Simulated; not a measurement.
**FH5N2Si: atomisation energy, by script**

How much energy holds FH5N2Si together? Wanted for FH5N2Si: an atomisation energy. SMILES: N[SiH](N)F.

Program: the Python package of the program. Level of theory: PBE+D3(BJ)/STO-3G. These are calculated values, not measurements.

**1. The system**

Bond lengths: N1–Si2 1.607 Å, Si2–N3 1.663 Å, Si2–F4 1.560 Å, N1–H5 1.061 Å, N1–H6 1.043 Å, Si2–H7 1.497 Å, N3–H8 1.033 Å, N3–H9 0.992 Å. Angles: N1–Si2–N3 96.3°, N1–Si2–F4 111.7°, N1–Si2–H7 112.6°, N3–Si2–F4 108.7°, N3–Si2–H7 113.7°, F4–Si2–H7 112.7°, Si2–N1–H5 110.8°, Si2–N1–H6 111.6°, H5–N1–H6 103.0°, Si2–N3–H8 106.6°, Si2–N3–H9 109.4°, H8–N3–H9 108.9°.

No structure file is read: the coordinates are typed or built in the script.

**2. Script**

The input, tae_fh5n2si.py:

```python
# -*- coding: utf-8 -*-
"""Energy to split FH5N2Si into its atoms."""

from collections import Counter

import dft as az

BASIS_SET = "STO-3G"
FUNCTIONAL = "pbe"
DISPERSION = "d3bj"


def energy(molecule, charge=0, unpaired=0):
    calc = (
        molecule.calculation()
        .basis(gaussian=BASIS_SET)
        .functional(FUNCTIONAL, dispersion=DISPERSION)
    )
    if charge:
        calc = calc.charge(charge)
    if unpaired:
        calc = calc.spin("collinear", total=unpaired)
    return calc.run().report["free_energy_ev"]

geometry_ang = [
    ("N", (-0.8185, 0.8818, -0.4076)),
    ("Si", (0.3865, -0.1818, -0.3997)),
    ("N", (0.2653, -0.5821, 1.2102)),
    ("F", (0.0504, -1.4419, -1.2558)),
    ("H", (-0.9326, 1.3147, -1.369)),
    ("H", (-0.6084, 1.7053, 0.1971)),
    ("H", (1.6998, 0.4336, -0.7686)),
    ("H", (0.7367, -1.4938, 1.3229)),
    ("H", (-0.6907, -0.6821, 1.4535)),
]
system = az.Crystal.molecule()
for symbol, xyz in geometry_ang:
    system = system.atom(symbol, xyz)

# unpaired electrons of the ground-state atoms
unpaired = {"N": 3, "Si": 2, "F": 1, "H": 1}
counts = Counter(site.symbol for site in system.cartesian_sites)
atom_energy = {s: energy(az.Crystal.molecule().atom(s, (0, 0, 0)), 0, unpaired[s]) for s in counts}
whole = energy(system, 0, 0)
for s, e in atom_energy.items():
    print(f"{s:2s} x{counts[s]}  {e:14.5f} eV")
print(f"FH5N2Si: {whole:.5f} eV")
split = sum(counts[s] * e for s, e in atom_energy.items()) - whole
print(f"atomisation energy (no zero-point term): {96.485332 * split:.1f} kJ/mol, {split / sum(counts.values()):.3f} eV an atom")
```

**3. The run**

On the command line:

```sh
python tae_fh5n2si.py
```

Output:

```text
N  x2     -1464.37256 eV
Si x1     -7776.23359 eV
F  x1     -2671.30231 eV
H  x5       -12.63631 eV
FH5N2Si: -13474.20838 eV
atomisation energy (no zero-point term): 3352.5 kJ/mol, 3.861 eV an atom
```

Run time: 1.7 s. Hardware: 1 thread of Arm Neoverse V1, shared host; peak memory 0.14 GiB.

**4. What each run gave**

One row for each of the 5 runs:

```csv
run,system,unpaired or total moment,energy (eV),<S²>,SCF cycles,CPU time (s)
1,N,3,-1464.3726,3.75,3,0.07
2,Si,2,-7776.2336,2.00,14,0.16
3,F,1,-2671.3023,0.75,14,0.12
4,H,1,-12.6363,0.75,3,0.03
5,FH5N2Si,not set,-13474.2084,0.00,13,0.88
```

Totals carry meaning only in balanced differences at one level of theory.

**5. Summary of results**

| quantity | value |
| --- | --- |
| atomisation energy, no zero point | 3352.5 kJ/mol |
| runs compared | 5 |

What this shows: Zero-point motion and spin-orbit terms of the atoms are left out, and both would lower it. 3352.5 kJ/mol from the electronic energies, without the zero-point term. Caveats:
- The geometry is a force-field or estimated start, not a minimum of this method, and the basis set is short of its limit. All parts are taken at fixed geometry, without zero-point energy.
- This functional overbinds, so such energies come out a few per cent too high (LDA far more).
